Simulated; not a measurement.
# C2H6BFSe, SMILES C[Se]B(C)F: a geometry optimisation

Computed with the program's Python interface.

Notebook, run cell by cell (the value of a cell's last expression is shown):

```python
import dft as az
import numpy as np
import pandas as pd
```

```python
mol = (
    az.Crystal.molecule()
    .atom("C", (-1.3894, -0.4807, -1.2784))
    .atom("Se", (-1.3847, 1.07, -0.0618))
    .atom("B", (0.0119, 0.196, 1.0461))
    .atom("C", (1.6506, 0.4501, 0.7256))
    .atom("F", (-0.3304, -0.6705, 2.142))
    .atom("H", (-2.1953, -0.2203, -2.077))
    .atom("H", (-1.6915, -1.3578, -0.7394))
    .atom("H", (-0.4076, -0.5545, -1.7764))
    .atom("H", (1.7965, 0.1093, -0.2599))
    .atom("H", (1.8055, 1.5238, 0.8325))
    .atom("H", (2.1998, -0.1223, 1.4673))
)
```

```python
job = mol.calculation().basis(gaussian="def2-SVP").functional("cam_b3lyp")
symbols = [site.symbol for site in mol.cartesian_sites]
start = np.array([site.position_ang for site in mol.cartesian_sites], dtype=float)
def progress(event):
    if event["event"] == "relax_step":
        row = event["data"]
        print(f"step {row['step']:3d}  E = {row['lagrangian_ev']:.6f} eV  largest force component {row['allowed_force_max_ev_ang']:.4f} eV/A")


report = job.relax(force_tolerance=0.005).session().plan().execute(on_event=progress).report
end = np.array(report["positions_ang"])
```

    step   1  E = -70904.786682 eV  largest force component 3.6334 eV/A
    step   2  E = -70905.277997 eV  largest force component 2.1371 eV/A
    step   3  E = -70905.344008 eV  largest force component 1.7723 eV/A
    step   4  E = -70905.346658 eV  largest force component 1.3307 eV/A
    step   5  E = -70905.423325 eV  largest force component 0.1271 eV/A
    step   6  E = -70905.424844 eV  largest force component 0.0854 eV/A
    step   7  E = -70905.428570 eV  largest force component 0.0371 eV/A
    step   8  E = -70905.445741 eV  largest force component 0.3799 eV/A
    step   9  E = -70905.488476 eV  largest force component 0.5503 eV/A
    step  10  E = -70905.578696 eV  largest force component 0.4378 eV/A
    step  11  E = -70905.682694 eV  largest force component 0.5746 eV/A
    step  12  E = -70905.794244 eV  largest force component 0.4668 eV/A
    step  13  E = -70905.869638 eV  largest force component 0.3080 eV/A
    step  14  E = -70905.926317 eV  largest force component 0.2283 eV/A
    step  15  E = -70905.957422 eV  largest force component 0.0945 eV/A
    step  16  E = -70905.971967 eV  largest force component 0.1469 eV/A
    step  17  E = -70905.945480 eV  largest force component 0.6186 eV/A
    step  18  E = -70905.976419 eV  largest force component 0.1660 eV/A
    step  19  E = -70905.980070 eV  largest force component 0.0243 eV/A
    step  20  E = -70905.979737 eV  largest force component 0.1650 eV/A
    step  21  E = -70905.980592 eV  largest force component 0.0323 eV/A
    step  22  E = -70905.980700 eV  largest force component 0.0758 eV/A
    step  23  E = -70905.980659 eV  largest force component 0.0769 eV/A
    step  24  E = -70905.981118 eV  largest force component 0.0140 eV/A
    step  25  E = -70905.981139 eV  largest force component 0.0011 eV/A

```python
print(f"E = {report['free_energy_ev']:.6f} eV = {report['free_energy_ev'] / 27.211386246:.7f} Ha")
print("converged:", report["converged"], " doubts:", report["published_state_doubts"] or "none")

print("final positions (A) and the move of each atom")
for symbol, xyz, old in zip(symbols, end, start):
    print(f"{symbol:2s} {xyz[0]:10.5f} {xyz[1]:10.5f} {xyz[2]:10.5f}   {np.linalg.norm(xyz - old):7.4f}")

charges = report["charge_distribution"]
table = pd.DataFrame({"atom": symbols, "mulliken": charges["mulliken_charges_e"], "lowdin": charges["lowdin_charges_e"]})
print(table.round(3).to_string())
print("dipole (e A):", np.round(charges["dipole_moment_e_ang"], 4) + 0.0)
with open("c2h6bfse_opt.xyz", "w") as handle:
    handle.write(f"{len(symbols)}\nrelaxed C2H6BFSe\n")
    handle.writelines(f"{s:2s} {x:11.6f} {y:11.6f} {z:11.6f}\n" for s, (x, y, z) in zip(symbols, end))
```

    E = -70905.981257 eV = -2605.7467494 Ha
    converged: True  doubts: none
    final positions (A) and the move of each atom
    C    -1.88413   -0.53882   -1.20524    0.5035
    Se   -0.78040    0.95671   -0.60299    0.8191
    B     0.57417   -0.01141    0.38017    0.8959
    C     1.75751    0.70913    1.10189    0.4692
    F     0.48364   -1.33992    0.43496    2.0062
    H    -2.69633   -0.12105   -1.81164    0.5756
    H    -2.30505   -1.07125   -0.34485    0.7837
    H    -1.28907   -1.22889   -1.81392    1.1105
    H     2.71468    0.33273    0.70357    1.3495
    H     1.74524    1.80285    1.00407    0.3331
    H     1.74513    0.45301    2.17458    1.0188
       atom  mulliken  lowdin
    0     C    -0.131  -0.054
    1    Se    -0.082   0.349
    2     B     0.037  -0.672
    3     C    -0.065   0.006
    4     F    -0.092   0.266
    5     H     0.056  -0.002
    6     H     0.069   0.001
    7     H     0.069   0.002
    8     H     0.050   0.040
    9     H     0.038   0.024
    10    H     0.050   0.040
    dipole (e A): [-0.0198 -0.0365 -0.0102]

`c2h6bfse_opt.xyz`, as written:
```text
11
relaxed C2H6BFSe
C    -1.884134   -0.538816   -1.205239
Se   -0.780395    0.956713   -0.602991
B     0.574170   -0.011412    0.380168
C     1.757513    0.709128    1.101895
F     0.483636   -1.339919    0.434963
H    -2.696327   -0.121049   -1.811644
H    -2.305048   -1.071246   -0.344852
H    -1.289069   -1.228890   -1.813919
H     2.714684    0.332732    0.703570
H     1.745240    1.802853    1.004074
H     1.745132    0.453006    2.174577
```

Total energies depend on the basis set; only differences at equal settings carry meaning. The end point is the stationary point reached from this start; no frequency run checks that it is a minimum, and the basis set is modest. The Löwdin charges here are taken after orthogonalising the functions within each atom; they differ from plain Löwdin charges, and their signs can be unphysical. Hardware and time: 2.7 min on 1 thread of Arm Neoverse V2, with other jobs on the host, peak memory 0.47 GiB.
